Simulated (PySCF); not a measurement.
# TcI₆ (-2): ligand-field states, part 3 of 3

PySCF 2.14.0. Atoms count from 0. Earlier steps stand in the parts before.

## 7. Ligand-field states: state-averaged CASSCF (polar angle and twist at [50, 15]°) in water

What the job is given:

```
{"job": {"kind": "lf", "basis": {"metal": "x2c-TZVPall", "ligand": "x2c-SVPall"}, "nevpt": true, "solvent": "water", "reuse": true}, "charge": -2, "metal": "Tc", "open_shell": "d3"}
Tc     0.000000     0.000000     0.000000
I      2.054423    -0.270470     1.738740
I     -0.792978     1.914417     1.738740
I     -1.261445    -1.643947     1.738740
I      2.054423     0.270470    -1.738740
I     -1.261445     1.643947    -1.738740
I     -0.792978    -1.914417    -1.738740
```

Method: state-averaged CASSCF of the metal d shell, SC-NEVPT2 on the averaged canonical orbitals, state-interaction spin-orbit coupling.

Output:

```text
basis functions 279, electrons 363, active (3e, 5o)
start from the orbitals of the previous structure
stage 1: DIIS on the effective Fock matrix, level shift 0.30
cycle   1  E = -46951.8730665957  dE = -4.695e+04  max|g| = 3.731e+00
cycle   2  E = -46955.4288171291  dE = -3.556e+00  max|g| = 5.075e-01
cycle   3  E = -46955.7564983029  dE = -3.277e-01  max|g| = 2.133e-01
cycle   4  E = -46954.8888251761  dE =  8.677e-01  max|g| = 3.951e-01
cycle   5  E = -46954.8785690346  dE =  1.026e-02  max|g| = 3.990e-01
cycle   6  E = -46954.9197285894  dE = -4.116e-02  max|g| = 4.233e-01
cycle   7  E = -46954.9730032808  dE = -5.327e-02  max|g| = 4.472e-01
cycle   8  E = -46955.1053520209  dE = -1.323e-01  max|g| = 3.720e-01
cycle   9  E = -46955.2237273240  dE = -1.184e-01  max|g| = 3.393e-01
cycle  10  E = -46955.2889077447  dE = -6.518e-02  max|g| = 3.128e-01
cycle  11  E = -46955.4288932454  dE = -1.400e-01  max|g| = 2.634e-01
cycle  12  E = -46955.6421617723  dE = -2.133e-01  max|g| = 2.423e-01
cycle  13  E = -46955.7901867526  dE = -1.480e-01  max|g| = 1.773e-01
cycle  14  E = -46955.8237631979  dE = -3.358e-02  max|g| = 4.377e-02
cycle  15  E = -46955.8324969564  dE = -8.734e-03  max|g| = 3.186e-02
stage 2: quasi-Newton rotations from the point of smallest gradient
cycle  17  E = -46955.8346080445  dE = -2.111e-03  max|g| = 4.989e-02
cycle  18  E = -46955.8374726564  dE = -2.865e-03  max|g| = 1.424e-02
cycle  19  E = -46955.8379161584  dE = -4.435e-04  max|g| = 2.634e-03
cycle  20  E = -46955.8379550571  dE = -3.890e-05  max|g| = 1.151e-03
cycle  21  E = -46955.8379635844  dE = -8.527e-06  max|g| = 4.607e-04
cycle  22  E = -46955.8379640862  dE = -5.019e-07  max|g| = 1.364e-04
cycle  23  E = -46955.8379642257  dE = -1.394e-07  max|g| = 4.448e-05
cycle  24  E = -46955.8379642389  dE = -1.326e-08  max|g| = 1.974e-05
cycle  25  E = -46955.8379642431  dE = -4.162e-09  max|g| = 1.146e-05
cycle  26  E = -46955.8379642436  dE = -4.438e-10  max|g| = 3.180e-06
converged average energy = -46955.8379642436

 mult deg   label        CASSCF/cm-1   NEVPT2/cm-1
   4   1   4A2                 0.0           0.0
   2   2   2E              10369.9        4830.7
   2   2   2E               9589.6        6715.2
   2   1   2A2             13657.1       11963.6
   2   1   2A1             13633.2       12367.1
   4   1   4A1             16019.5       21699.9
   4   1   4A2             16329.4       22196.6
   4   2   4E              16868.6       23284.4
   2   2   2E              22557.9       24634.4
   2   2   2E              24098.5       27989.0
   2   1   2A1             24768.5       28768.9
   2   2   2E              27100.2       29058.3
   2   1   2A2             25645.0       29690.5
   2   1   2A1             27065.4       32054.8
   2   1   2A2             27433.8       32135.8
   4   2   4E              25264.9       32163.3
   2   2   2E              30142.7       34145.2
   2   2   2E              32081.8       37724.4
   2   2   2E              33615.0       38495.1
   2   1   2A1             35443.3       39736.8
   2   1   2A2             36202.5       39941.2
   2   2   2E              42737.1       43436.5
   4   1   4A2             38178.6       43725.8
   4   2   4E              38476.2       48269.9
   2   2   2E              45594.5       49494.2
   2   1   2A2             44205.5       49510.8
   2   1   2A1             46063.2       51970.7
   2   2   2E              47603.9       53831.8
   2   2   2E              47844.5       54017.6
   2   1   2A2             50137.6       54537.7
   2   1   2A1             57975.1       56528.8
   2   2   2E              58104.7       58538.9
   2   2   2E              70992.3       68126.7

spin-orbit levels / cm-1
      0.00  x2  4A2 1.00
     11.93  x2  4A2 1.00
   4667.65  x2  2E 0.99
   5006.15  x2  2E 1.00
   6673.76  x2  2E 0.99
   6806.68  x2  2E 1.00
  11790.78  x2  2A2 0.76 2A1 0.24
  12603.42  x2  2A1 0.76 2A2 0.24
  21411.99  x2  4A1 0.72 4A2 0.28
  21665.99  x2  4A1 0.91 4A2 0.09
  22254.14  x2  4A2 0.90 4A1 0.09
  22526.15  x2  4A2 0.71 4A1 0.28
  23199.16  x2  4E 0.99
  23250.36  x2  4E 0.98
  23327.51  x2  4E 0.98
  23425.83  x2  4E 1.00
  24452.89  x2  2E 0.99
  24875.34  x2  2E 0.99
  27757.85  x2  2E 0.99
  28272.65  x2  2E 0.97
  28703.45  x2  2A1 0.91 2A2 0.07
  29035.99  x2  2E 0.96
  29125.15  x2  2E 0.97
  29782.56  x2  2A2 0.90 2A1 0.08
  31922.54  x2  4E 0.55 2A1 0.44
  32057.45  x2  4E 0.55 2A2 0.36 2A1 0.09
  32195.41  x2  4E 0.56 2A2 0.36 2A1 0.07
  32237.64  x2  4E 0.98
  32267.07  x2  2A1 0.40 4E 0.32 2A2 0.28
  32368.96  x2  4E 0.99
```

It took 5.2 min on 1 thread of Arm Neoverse N1, shared host; peak memory 0.71 GiB.

Warnings kept with the result: an active orbital is not mainly the metal shell.

An active orbital is only 57 % metal, under the run's own bar for a metal shell, so levels, ζ, ground spin and magnetism of this run may not be those of the metal's shell and are not read here.

## 8. Ligand-field states: state-averaged CASSCF (polar angle and twist at [49.1, 0]°) in water

What the job is given:

```
{"job": {"kind": "lf", "basis": {"metal": "x2c-TZVPall", "ligand": "x2c-SVPall"}, "nevpt": true, "solvent": "water", "reuse": true}, "charge": -2, "metal": "Tc", "open_shell": "d3"}
Tc     0.000000     0.000000     0.000000
I      2.044584     0.000000     1.771074
I     -1.022292     1.770661     1.771074
I     -1.022292    -1.770661     1.771074
I      2.044584     0.000000    -1.771074
I     -1.022292     1.770661    -1.771074
I     -1.022292    -1.770661    -1.771074
```

Level: state-averaged CASSCF of the metal d shell, SC-NEVPT2 on the averaged canonical orbitals, state-interaction spin-orbit coupling.

Output:

```text
basis functions 279, electrons 363, active (3e, 5o)
start from the orbitals of the previous structure
stage 1: DIIS on the effective Fock matrix, level shift 0.30
cycle   1  E = -46952.2575067701  dE = -4.695e+04  max|g| = 3.021e+00
cycle   2  E = -46955.4771228662  dE = -3.220e+00  max|g| = 3.741e-01
cycle   3  E = -46955.7605096030  dE = -2.834e-01  max|g| = 2.294e-01
cycle   4  E = -46954.8584346700  dE =  9.021e-01  max|g| = 4.453e-01
cycle   5  E = -46954.8444279289  dE =  1.401e-02  max|g| = 4.237e-01
cycle   6  E = -46954.8723527244  dE = -2.792e-02  max|g| = 4.538e-01
cycle   7  E = -46954.8894702697  dE = -1.712e-02  max|g| = 4.854e-01
cycle   8  E = -46955.0031368927  dE = -1.137e-01  max|g| = 4.201e-01
cycle   9  E = -46955.1693393507  dE = -1.662e-01  max|g| = 3.896e-01
cycle  10  E = -46955.3584028262  dE = -1.891e-01  max|g| = 2.961e-01
cycle  11  E = -46955.5341022764  dE = -1.757e-01  max|g| = 1.892e-01
cycle  12  E = -46955.6859023396  dE = -1.518e-01  max|g| = 1.656e-01
cycle  13  E = -46955.7069442548  dE = -2.104e-02  max|g| = 2.157e-01
cycle  14  E = -46955.7046200217  dE =  2.324e-03  max|g| = 2.209e-01
cycle  15  E = -46955.6938247371  dE =  1.080e-02  max|g| = 2.331e-01
stage 2: quasi-Newton rotations from the point of smallest gradient
cycle  18  E = -46955.7578399863  dE = -7.194e-02  max|g| = 1.204e-01
cycle  19  E = -46955.8116048913  dE = -5.376e-02  max|g| = 1.174e-01
cycle  20  E = -46955.8288293872  dE = -1.722e-02  max|g| = 2.161e-02
cycle  21  E = -46955.8311138523  dE = -2.284e-03  max|g| = 9.379e-03
cycle  22  E = -46955.8314088169  dE = -2.950e-04  max|g| = 2.272e-03
cycle  23  E = -46955.8314284483  dE = -1.963e-05  max|g| = 7.541e-04
cycle  24  E = -46955.8314301669  dE = -1.719e-06  max|g| = 3.745e-04
cycle  25  E = -46955.8314303376  dE = -1.706e-07  max|g| = 1.098e-04
cycle  26  E = -46955.8314303591  dE = -2.154e-08  max|g| = 8.120e-05
cycle  27  E = -46955.8314303623  dE = -3.194e-09  max|g| = 1.247e-05
cycle  28  E = -46955.8314303628  dE = -5.093e-10  max|g| = 1.663e-05
cycle  29  E = -46955.8314303629  dE = -7.276e-11  max|g| = 3.711e-06
converged average energy = -46955.8314303629

 mult deg   label        CASSCF/cm-1   NEVPT2/cm-1
   4   1   4A2'                0.0           0.0
   2   2   2E'              8765.3        3897.6
   2   2   2E'              9469.0        5055.6
   2   1   2A1'            12332.5       11296.9
   2   1   2A2'            14066.3       11971.9
   4   1   4A2''           13782.7       19719.9
   4   1   4A1''           14665.9       20015.2
   4   2   4E''            15511.1       21590.7
   2   2   2E''            22369.6       25921.4
   2   2   2E'             24783.0       26160.3
   2   2   2E''            25388.6       26541.4
   2   1   2A1''           23382.9       27076.1
   2   1   2A2''           22866.3       27383.8
   2   1   2A2''           26074.6       30275.3
   2   1   2A1''           25993.0       30620.3
   4   2   4E''            24784.0       31643.9
   2   2   2E''            27983.8       32319.6
   2   2   2E''            29960.7       37133.3
   2   2   2E''            33672.3       37853.8
   2   1   2A1''           34392.8       38845.6
   2   1   2A2''           35115.5       39004.7
   4   1   4A2'            36110.6       41133.7
   2   2   2E''            40915.7       41462.7
   4   2   4E'             36137.2       46212.9
   2   2   2E'             43361.7       46770.1
   2   1   2A2'            42007.2       46894.2
   2   1   2A1'            43936.0       49666.9
   2   2   2E'             44454.3       51264.1
   2   2   2E'             45958.9       52298.0
   2   1   2A2'            48094.8       52459.7
   2   1   2A1'            55728.7       53994.4
   2   2   2E'             55933.4       56302.7
   2   2   2E''            68413.0       65317.6

spin-orbit levels / cm-1
      0.00  x2  4A2' 1.00
     20.22  x2  4A2' 1.00
   3770.88  x2  2E' 0.99
   4026.99  x2  2E' 0.99
   4972.46  x2  2E' 0.99
   5188.95  x2  2E' 0.99
  11201.07  x2  2A1' 0.85 2A2' 0.14
  12117.66  x2  2A2' 0.86 2A1' 0.14
  19368.08  x2  4A2'' 0.64 4A1'' 0.36
  19664.72  x2  4A2'' 0.83 4A1'' 0.17
  20115.16  x2  4A1'' 0.83 4A2'' 0.17
  20431.14  x2  4A1'' 0.64 4A2'' 0.36
  21547.56  x2  4E'' 1.00
  21562.80  x2  4E'' 0.99
  21612.82  x2  4E'' 0.99
  21695.43  x2  4E'' 1.00
  25695.56  x2  2E'' 0.99
  25944.10  x2  2E' 1.00
  26187.49  x2  2E'' 0.82 2E' 0.14
  26439.91  x2  2E' 0.84 2E'' 0.15
  26536.09  x2  2E'' 0.99
  26570.06  x2  2E'' 0.96
  26942.66  x2  2A1'' 0.74 2A2'' 0.26
  27572.66  x2  2A2'' 0.74 2A1'' 0.26
  30299.49  x2  2A2'' 0.99
  30657.67  x2  2A1'' 0.98
  31471.12  x2  4E'' 1.00
  31535.58  x2  4E'' 0.91 2E'' 0.08
  31666.01  x2  4E'' 0.90 2E'' 0.09
  31889.60  x2  4E'' 1.00
```

Run time: 5.7 min. Hardware: 1 thread of Arm Neoverse N1, shared host; peak memory 0.71 GiB.

Warnings kept with the result: an active orbital is not mainly the metal shell.

An active orbital is only 57 % metal, under the run's own bar for a metal shell, so levels, ζ, ground spin and magnetism of this run may not be those of the metal's shell and are not read here.

## 9. Summary of results

This closing draws on all 3 parts.

| quantity | value |
| --- | --- |
| ligand-field states | no level gives a usable value |

**Reading.** Steps 2, 3, 4, 5, 6, 7, 8 are set aside: its active space failed the test for the metal's shell.
